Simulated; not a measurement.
# Zn4SO4: the cost of one run

Program: an electronic-structure code. Level of theory: DFT PBE+D3(BJ), scalar-relativistic, plane waves, PAW. These are calculated values, not measurements.

5 further runs of the same task are left out: 5 set aside as unsound or not needed.

**1. The structure to begin with**

The structure is hexagonal, space group P-6m2 (No. 187). The conventional cell has a = 3.272 Å, b = 3.272 Å, c = 15.500 Å, α = 90.00°, β = 90.00°, γ = 120.00°. Around Zn (site symmetry -6m2) lie 3 O at 1.89 Å. O (site symmetry -6m2) has 3 Zn at 1.89 Å as nearest neighbours.

Structure file:

```xyz
8
Lattice="6.5437 0.0000 0.0000 -3.2719 5.6670 0.0000 0.0000 0.0000 15.5000" Properties=species:S:1:pos:R:3 pbc="T T T"
Zn    0.0000    1.8890    4.0000
Zn   -1.6359    4.7225    4.0000
Zn    3.2719    1.8890    4.0000
Zn    1.6359    4.7225    4.0000
O     1.6359    0.9445    4.0000
O     0.0000    3.7780    4.0000
O     4.9078    0.9445    4.0000
O     3.2719    3.7780    4.0000
```

This is the clean substrate in the cell of the map, relaxed beforehand with the same method.

**3. Plan of the scan**

Atoms count from 1 in the order of the input.

S is moved over the surface cell; relaxed at each place: the height of the adsorbate's atoms; substrate rigid; the origin of the map has the adsorbate above Zn1.

The axes are (1) position of S9 along the first surface vector, from above Zn1: 6 values from 0.000 to 0.833, periodic; (2) position of S9 along the second surface vector, from above Zn1: 6 values from 0.000 to 0.833, periodic.

Relaxed at each point: the height of the adsorbate's atoms; substrate rigid. Points are written as (first, second).

The two vectors of the plane (Å): (3.272, 0.000, 0.000); (-1.636, 2.833, 0.000).

(The set-up runs are not shown.)

**4. Grid point (0/6, 0/6) of the map's two axes**

Input file input.yaml:

```yaml
crystal:
  lattice:
    - [6.5437015312, 0.0, 0.0]
    - [-3.2718507656, 5.6670117608, 0.0]
    - [0.0, 0.0, 15.5]
  atoms:
    - { symbol: Zn, position: [0.1666666667, 0.3333333333, 0.2580645161] }
    - { symbol: Zn, position: [0.1666666667, 0.8333333333, 0.2580645161] }
    - { symbol: Zn, position: [0.6666666667, 0.3333333333, 0.2580645161] }
    - { symbol: Zn, position: [0.6666666667, 0.8333333333, 0.2580645161] }
    - { symbol: O, position: [0.3333333333, 0.1666666667, 0.2580645161] }
    - { symbol: O, position: [0.3333333333, 0.6666666667, 0.2580645161] }
    - { symbol: O, position: [0.8333333333, 0.1666666667, 0.2580645161] }
    - { symbol: O, position: [0.8333333333, 0.6666666667, 0.2580645161] }
    - { symbol: S, position: [0.1666666667, 0.3333333333, 0.4051612903], spin: 2.0 }
basis:
  ecutwfc: 420
kpoints:
  mp_grid: { grid: [6, 6, 1] }
hamiltonian:
  xc: pbe
  pseudopotentials: { kind: paw, paw: { folder: soft_1 } }
  dispersion: d3bj
scf:
  occupations: { method: gaussian, width: 0.05 }
output:
  forces: true
  eigenvalues: true
  populations: true
magnetization:
  spin_polarized: true
relax:
  adjacent_minimum: "off"
  f_tol: 0.025
  max_steps: 16
  constraints: [{ sites: [0, 1, 2, 3, 4, 5, 6, 7] }, { sites: [8], fix: xy }]
efield:
  axis: 3
  dipole_correction: true
  ramp_width: 0.04
```

Command:

```bash
$ dft run input.yaml --threads 4 --pin off --max-ram 12288MiB --backend cpu --events-out ev --progress --plain --runs-dir out
```

What time and memory should one allow on 4 threads of Intel Xeon at 2.50GHz (Skylake/Cascade Lake), shared host?

About 3.2 min, with a peak of 1.2 GiB.
